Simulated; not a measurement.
## C2H6SSi, SMILES CC1[SiH2]S1: vertical spin-state energies, step by step

Computed with an electronic-structure code through its Python package.

Interactive session:
```pycon
>>> import warnings
>>> import dft
>>> warnings.simplefilter("ignore", dft.DeckWarning)
>>> geometry_ang = [
...     ("C", (-0.7748, 0.7332, -0.7234)),
...     ("C", (-0.4073, -0.4361, 0.0229)),
...     ("Si", (1.0891, -0.3967, 0.992)),
...     ("S", (0.6721, -1.5524, -0.7682)),
...     ("H", (-0.002, 1.249, -1.3038)),
...     ("H", (-1.2499, 1.5414, -0.0575)),
...     ("H", (-1.5764, 0.5212, -1.4568)),
...     ("H", (-1.2214, -0.8423, 0.5268)),
...     ("H", (1.3127, -1.36, 2.1466)),
...     ("H", (2.2409, 0.4915, 0.6243)),
... ]
>>> mol = dft.Crystal.molecule()
>>> for symbol, xyz in geometry_ang:
...     mol = mol.atom(symbol, xyz)
...
>>> model = (
...     mol.calculation()
...     .basis(gaussian="cc-pVDZ")
...     .functional("CAM-B3LYP")
... )
>>> found = {}
>>> for unpaired in [0, 2]:
...     data = model.spin("collinear", total=unpaired).run().report
...     s = unpaired / 2
...     found[unpaired] = data["free_energy_ev"]
...     print(f"2S+1 = {unpaired + 1}: E = {found[unpaired]:.5f} eV, <S^2> = {abs(data['mean_field']['state']['spin_squared']):.3f} (pure state {s * (s + 1):.2f})")
...
2S+1 = 1: E = -20882.81885 eV, <S^2> = 0.000 (pure state 0.00)
2S+1 = 3: E = -20878.60760 eV, <S^2> = 2.006 (pure state 2.00)
>>> lowest = min(found, key=found.get)
>>> for unpaired, e in found.items():
...     print(f"multiplicity {unpaired + 1}: {23.060548 * (e - found[lowest]):.1f} kcal/mol above the lowest")
...
multiplicity 1: 0.0 kcal/mol above the lowest
multiplicity 3: 97.1 kcal/mol above the lowest
```

In order: multiplicity 1 (+0.00 eV) and multiplicity 3 (+4.21 eV), all at the one geometry.

Notes:
- Total energies depend on the basis set; only differences at equal settings carry meaning.
- The geometry is a force-field or estimated start, not a minimum of this method, and the basis set is short of its limit. All parts are taken at fixed geometry, without zero-point energy.
- Timing: 13 s on 1 thread of Intel(R) Xeon(R) Processor @ 2.30GHz, with other jobs on the host, peak memory 0.39 GiB.
